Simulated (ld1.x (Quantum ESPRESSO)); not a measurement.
**How the radius of the d waves shapes an RRKJ potential for N**

Aim: generate and test one potential in full, then change the radius of the d waves and see what happens to hardness, ghosts and transferability.

The numbers are computed with ld1.x (Quantum ESPRESSO) 7.5 (PBE, non-relativistic, spin-unpolarised reference atom).

## Step 1: The atom and the settings

Typed settings, in words:

| Quantity | Value |
| --- | --- |
| element | nitrogen (N, Z = 7) |
| type | norm-conserving RRKJ (Kleinman–Bylander form) |
| frozen core | [He] |
| valence charge | 5 |
| reference configuration | 2s2 2p2 (charge +1) |
| partial waves | 2p (bound): rc 1.95 bohr; 3d channel at -0.15 Ry: rc 2.00 bohr; 2s (bound): rc 0.95 bohr |
| local potential | the s channel |
| core correction | Bessel-smoothed model core, default radius (core density twice the valence density) |

The nodes and maxima of the atom's own shells, from an earlier all-electron run, set the scale for the radii.

All-electron outer shells of the reference configuration (PBE, non-relativistic, ld1.x):

```json
{"shell": "1s", "level (eV)": "-401.44", "outermost node (bohr)": "–", "outermost maximum (bohr)": "0.15"}
{"shell": "2s", "level (eV)": "-32.43", "outermost node (bohr)": "0.32", "outermost maximum (bohr)": "0.99"}
{"shell": "2p", "level (eV)": "-20.69", "outermost node (bohr)": "–", "outermost maximum (bohr)": "0.92"}
{"shell": "3d", "level (eV)": "-1.92", "outermost node (bohr)": "–", "outermost maximum (bohr)": "5.64"}
```

## Step 2: The first potential

The input, N.in:

```
 &input
   title='N', zed=7., rel=0, dft='PBE', iswitch=3,
   config='[He] 2s2 2p2 3d-2',
   nld=3, rlderiv=2.20, eminld=-4.0, emaxld=5.0, deld=0.02
 /
 &inputp
   pseudotype=2, tm=.false., rho0=0.02, lloc=0,
   nlcc=.true., new_core_ps=.true.,
   file_pseudopw='N.UPF', file_wfcaegen='ae.wfc', file_wfcncgen='nc.wfc', file_beta='beta', file_chi='chi'
 /
3
2P  2  1   2.00   0.00  1.95  1.95  0.0
3D  3  2  -2.00  -0.15  2.00  2.00  0.0
2S  1  0   2.00   0.00  0.95  0.95  0.0
 &test
   configts(1)='2s2 2p2'
 /
```

On the command line:

```
$ ld1.x < N.in > N.out
```

The output, N.out (without the banner and most projector matrices):

```text
     Program LD1 v.7.5
     --------------------------- All-electron run ----------------------------

     N

     atomic number is  7.00
     dft =PBE   lsd =0 sic =0 latt =0  beta=0.20 tr2=1.0E-14
     Exchange-correlation= PBE
                           (   1   4   3   4   0   0   0)
     mesh =1085 r(mesh) =  99.89202 a.u. xmin = -7.00 dx = 0.01250
     1 Ry =  13.60569312 eV

     n l     nl                  e(Ry)          e(Ha)          e(eV)
     1 0     1S 1( 2.00)       -29.5050       -14.7525      -401.4366
     2 0     2S 1( 2.00)        -2.3838        -1.1919       -32.4337
     2 1     2P 1( 2.00)        -1.5209        -0.7605       -20.6935

     final scf error:  4.3E-15 reached in  23 iterations

     Etot =    -107.843157 Ry,     -53.921579 Ha,   -1467.280905 eV

     Ekin =     107.554320 Ry,      53.777160 Ha,    1463.351077 eV
     Encl =    -247.528348 Ry,    -123.764174 Ha,   -3367.794740 eV
     Eh   =      44.493825 Ry,      22.246912 Ha,     605.369323 eV
     Exc  =     -12.362954 Ry,      -6.181477 Ha,    -168.206564 eV

     normalization and overlap integrals

     s(1S/1S) =  1.000000  <r> =   0.2298  <r2> =    0.0714  r(max) =   0.1483
     s(2S/2S) =  1.000000  <r> =   1.2456  <r2> =    1.8569  r(max) =   0.9916
     s(2P/2P) =  1.000000  <r> =   1.2761  <r2> =    2.0631  r(max) =   0.9200

     ------------------------ End of All-electron run ------------------------

     --------------------- Generating NC pseudopotential ---------------------

      Generating local pot.: lloc=0, matching radius rcloc =   0.9500

      Computing core charge for nlcc:

       r > 0.42 : true rho core
      Core charge pseudized with two Bessel functions
      Integrated core pseudo-charge :   1.23

      Wfc   2P  rcut= 1.972  Estimated cut-off energy=       46.24 Ry
      This function has    0 nodes for 0 < r <    1.972

      Wfc   3D  rcut= 2.022  Estimated cut-off energy=       54.62 Ry
      This function has    0 nodes for 0 < r <    2.022

     ------------------- End of pseudopotential generation -------------------

     [... the all-electron block is printed once more ...]


     Computing logarithmic derivative in   2.19319
     Computing logarithmic derivative in   2.19319
     Computing the partial wave expansion
       no projector for channel:   0
     R is outside the sphere for l=    1 j= 0.00
     R is outside the sphere for l=    2 j= 0.00

     ---------------------- Testing the pseudopotential ----------------------

     N

     atomic number is  7.00   valence charge is  5.00
     dft =PBE   lsd =0 sic =0 latt =0  beta=0.20 tr2=1.0E-14
     mesh =1085 r(mesh) =  99.89202 xmin = -7.00 dx = 0.01250

     n l     nl             e AE (Ry)        e PS (Ry)    De AE-PS (Ry)
     1 0     2S   1( 2.00)       -2.38383       -2.38383        0.00000
     2 1     2P   1( 2.00)       -1.52095       -1.52095       -0.00000

     eps = 2.7E-15  iter = 13

     Etot =    -107.843157 Ry,     -53.921579 Ha,   -1467.280905 eV
     Etotps =   -21.499460 Ry,     -10.749730 Ha,    -292.515049 eV

     Ekin =       9.855448 Ry,       4.927724 Ha,     134.090206 eV
     Encl =     -32.792662 Ry,     -16.396331 Ha,    -446.166897 eV
     Ehrt =      11.339879 Ry,       5.669939 Ha,     154.286907 eV
     Ecxc =      -7.157012 Ry,      -3.578506 Ha,     -97.376105 eV
     (Ecc =      -3.339404 Ry,      -1.669702 Ha,     -45.434910 eV)
     Epseu=      -2.745113 Ry,      -1.372556 Ha,     -37.349160 eV

     ---------------------- End of pseudopotential test ----------------------
```

Wall time 1.3 s (1 thread, shared host). (Generation and the later configuration tests together.)

Partial waves on a coarse radial grid (AE all-electron, PS pseudo):

| r (bohr) | 2p AE | 2p PS | 2s AE | 2s PS |
| --- | --- | --- | --- | --- |
| 0.100 | 0.0818 | 0.0262 | -0.4032 | 0.0796 |
| 0.200 | 0.2400 | 0.1014 | -0.3081 | 0.1663 |
| 0.300 | 0.4047 | 0.2161 | -0.0512 | 0.2669 |
| 0.400 | 0.5481 | 0.3560 | 0.2261 | 0.3865 |
| 0.500 | 0.6617 | 0.5045 | 0.4674 | 0.5235 |
| 0.600 | 0.7460 | 0.6452 | 0.6558 | 0.6650 |
| 0.700 | 0.8029 | 0.7642 | 0.7898 | 0.7883 |
| 0.800 | 0.8353 | 0.8519 | 0.8744 | 0.8738 |
| 0.900 | 0.8471 | 0.9038 | 0.9177 | 0.9177 |
| 1.000 | 0.8425 | 0.9208 | 0.9285 | 0.9285 |
| 1.100 | 0.8252 | 0.9076 | 0.9147 | 0.9147 |
| 1.200 | 0.7986 | 0.8719 | 0.8832 | 0.8832 |
| 1.300 | 0.7652 | 0.8220 | 0.8396 | 0.8396 |
| 1.400 | 0.7275 | 0.7657 | 0.7884 | 0.7884 |
| 1.500 | 0.6869 | 0.7091 | 0.7330 | 0.7330 |
| 1.600 | 0.6451 | 0.6556 | 0.6759 | 0.6759 |
| 1.700 | 0.6029 | 0.6067 | 0.6190 | 0.6190 |
| 1.800 | 0.5612 | 0.5621 | 0.5637 | 0.5637 |
| 1.900 | 0.5207 | 0.5207 | 0.5108 | 0.5108 |
| 2.000 | 0.4816 | 0.4816 | 0.4610 | 0.4610 |
| 2.100 | 0.4444 | 0.4444 | 0.4146 | 0.4146 |
| 2.200 | 0.4091 | 0.4091 | 0.3717 | 0.3717 |
| 2.300 | 0.3759 | 0.3759 | 0.3324 | 0.3324 |
| 2.400 | 0.3448 | 0.3448 | 0.2966 | 0.2966 |
| 2.500 | 0.3158 | 0.3158 | 0.2640 | 0.2640 |
| 2.600 | 0.2888 | 0.2888 | 0.2346 | 0.2346 |

## Step 3: Configuration tests

The input, N.test.in:

```
 &input
   title='N', zed=7., rel=0, dft='PBE', iswitch=2,
   config='[He] 2s2 2p2 3d-2'
 /
 &test
   file_pseudo='N.UPF', nconf=8,
   configts(1)='2s2 2p2',
   configts(2)='2s2 2p3',
   configts(3)='2s2 2p1',
   configts(4)='2s2 2p0',
   configts(5)='2s2 2p3.3',
   configts(6)='2s1 2p3',
   configts(7)='2s1 2p0',
   configts(8)='2s2 2p2.5'
 /
```

On the command line:

```
$ ld1.x < N.test.in > N.test.out
```

N.test.out, the pseudopotential blocks, each with the warnings that came before it:

```text
     ---------------------- Testing the pseudopotential ----------------------

     N

     atomic number is  7.00   valence charge is  5.00
     dft =PBE   lsd =0 sic =0 latt =0  beta=0.20 tr2=1.0E-14
     mesh =1085 r(mesh) =  99.89202 xmin = -7.00 dx = 0.01250

     n l     nl             e AE (Ry)        e PS (Ry)    De AE-PS (Ry)
     1 0     2S   1( 2.00)       -2.38383       -2.38383        0.00000
     2 1     2P   1( 2.00)       -1.52095       -1.52095        0.00000

     eps = 3.6E-15  iter =  9

     Etot =    -107.843157 Ry,     -53.921579 Ha,   -1467.280906 eV
     Etotps =   -21.499460 Ry,     -10.749730 Ha,    -292.515052 eV

     Ekin =       9.855448 Ry,       4.927724 Ha,     134.090204 eV
     Encl =     -32.792662 Ry,     -16.396331 Ha,    -446.166898 eV
     Ehrt =      11.339879 Ry,       5.669939 Ha,     154.286908 eV
     Ecxc =      -7.157012 Ry,      -3.578506 Ha,     -97.376105 eV
     (Ecc =      -3.339404 Ry,      -1.669702 Ha,     -45.434910 eV)
     Epseu=      -2.745113 Ry,      -1.372556 Ha,     -37.349161 eV

     ---------------------- End of pseudopotential test ----------------------

     ---------------------- Testing the pseudopotential ----------------------

     N

     [...]
     n l     nl             e AE (Ry)        e PS (Ry)    De AE-PS (Ry)
     1 0     2S   1( 2.00)       -1.36397       -1.35923       -0.00473
     2 1     2P   1( 3.00)       -0.52146       -0.52530        0.00384

     eps = 1.6E-15  iter = 18

     Etot =    -108.842527 Ry,     -54.421263 Ha,   -1480.878020 eV
     Etotps =   -22.502569 Ry,     -11.251284 Ha,    -306.163043 eV
     dEtot_ae =      -0.999369 Ry
     dEtot_ps =      -1.003109 Ry,   Delta E=       0.003739 Ry

     [...]
     ---------------------- End of pseudopotential test ----------------------

     ---------------------- Testing the pseudopotential ----------------------

     N

     [...]
     n l     nl             e AE (Ry)        e PS (Ry)    De AE-PS (Ry)
     1 0     2S   1( 2.00)       -3.61062       -3.59644       -0.01417  !
     2 1     2P   1( 1.00)       -2.75729       -2.71725       -0.04004  !

     eps = 4.0E-16  iter =  9

     Etot =    -105.722074 Ry,     -52.861037 Ha,   -1438.422091 eV
     Etotps =   -19.394150 Ry,      -9.697075 Ha,    -263.870847 eV
     dEtot_ae =       2.121084 Ry
     dEtot_ps =       2.105310 Ry,   Delta E=       0.015774 Ry

     [...]
     ---------------------- End of pseudopotential test ----------------------

     ---------------------- Testing the pseudopotential ----------------------

     N

     [...]
     n l     nl             e AE (Ry)        e PS (Ry)    De AE-PS (Ry)
     1 0     2S   1( 2.00)       -5.00389       -4.93640       -0.06749  !
     2 1     2P   1( 0.00)       -4.19515       -4.04902       -0.14614  !

     eps = 1.1E-16  iter =  9

     Etot =    -102.261414 Ry,     -51.130707 Ha,   -1391.337418 eV
     Etotps =   -16.019752 Ry,      -8.009876 Ha,    -217.959828 eV
     dEtot_ae =       5.581743 Ry
     dEtot_ps =       5.479708 Ry,   Delta E=       0.102036 Ry

     [...]
     ---------------------- End of pseudopotential test ----------------------

     ---------------------- Testing the pseudopotential ----------------------

     N

     [...]
     n l     nl             e AE (Ry)        e PS (Ry)    De AE-PS (Ry)
     1 0     2S   1( 2.00)       -1.10976       -1.10264       -0.00712  !
     2 1     2P   1( 3.30)       -0.27756       -0.27969        0.00213

     eps = 4.2E-15  iter = 22

     Etot =    -108.961629 Ry,     -54.480814 Ha,   -1482.498481 eV
     Etotps =   -22.622576 Ry,     -11.311288 Ha,    -307.795832 eV
     dEtot_ae =      -1.118471 Ry
     dEtot_ps =      -1.123117 Ry,   Delta E=       0.004646 Ry

     [...]
     ---------------------- End of pseudopotential test ----------------------

     ---------------------- Testing the pseudopotential ----------------------

     N

     [...]
     n l     nl             e AE (Ry)        e PS (Ry)    De AE-PS (Ry)
     1 0     2S   1( 1.00)       -2.39183       -2.40626        0.01443  !
     2 1     2P   1( 3.00)       -1.52792       -1.54255        0.01463  !

     eps = 6.7E-15  iter =  9

     Etot =    -106.979731 Ry,     -53.489866 Ha,   -1455.533394 eV
     Etotps =   -20.636154 Ry,     -10.318077 Ha,    -280.769181 eV
     dEtot_ae =       0.863426 Ry
     dEtot_ps =       0.863306 Ry,   Delta E=       0.000121 Ry

     [...]
     ---------------------- End of pseudopotential test ----------------------

     Warning: n=2, l=1 expected 0 nodes, found 1
     ---------------------- Testing the pseudopotential ----------------------

     N

     [...]
     n l     nl             e AE (Ry)        e PS (Ry)    De AE-PS (Ry)
     1 0     2S   1( 1.00)       -6.43225       -6.34810       -0.08414  !
     2 1     2P   1( 0.00)       -5.70048       -5.45435       -0.24613  !

     eps = 1.3E-15  iter =  7

     Etot =     -96.545478 Ry,     -48.272739 Ha,   -1313.568140 eV
     Etotps =   -10.379791 Ry,      -5.189896 Ha,    -141.224256 eV
     dEtot_ae =      11.297680 Ry
     dEtot_ps =      11.119668 Ry,   Delta E=       0.178012 Ry

     [...]
     ---------------------- End of pseudopotential test ----------------------

     ---------------------- Testing the pseudopotential ----------------------

     N

     [...]
     n l     nl             e AE (Ry)        e PS (Ry)    De AE-PS (Ry)
     1 0     2S   1( 2.00)       -1.84441       -1.84323       -0.00118
     2 1     2P   1( 2.50)       -0.98849       -0.99313        0.00464

     eps = 8.7E-15  iter = 11

     Etot =    -108.467959 Ry,     -54.233980 Ha,   -1475.781768 eV
     Etotps =   -22.125723 Ry,     -11.062862 Ha,    -301.035800 eV
     dEtot_ae =      -0.624802 Ry
     dEtot_ps =      -0.626263 Ry,   Delta E=       0.001462 Ry

     [...]
     ---------------------- End of pseudopotential test ----------------------
```

Excitation and ionisation energies from 2s2 2p2, with the error of the potential. A star marks tests that logged a warning. The frozen-core shift comes from a second all-electron run, not shown, with the core orbitals held at their reference shape; it is that run's ΔE less the relaxed one.

| valence configuration | charge | ΔE all-electron (eV) | error AE − PS (meV) | frozen-core shift (meV) |
| --- | --- | --- | --- | --- |
| 2s2 2p3 | 0 | -13.597 | +51 | +0.1 |
| 2s2 2p1 | +2 | 28.859 | +215 | +1.0 |
| 2s2 2p0 | +3 | 75.943 | +1388 | +7.9 |
| 2s2 2p3.3 | -0.3 | -15.218 | +63 | +0.1 |
| 2s1 2p3 | +1 | 11.748 | +1.6 | +0.4 |
| 2s1 2p0 * | +4 | 153.713 | +2422 | +29 |
| 2s2 2p2.5 | +0.5 | -8.501 | +20 | +0.1 |

[end of part 1 of 2]
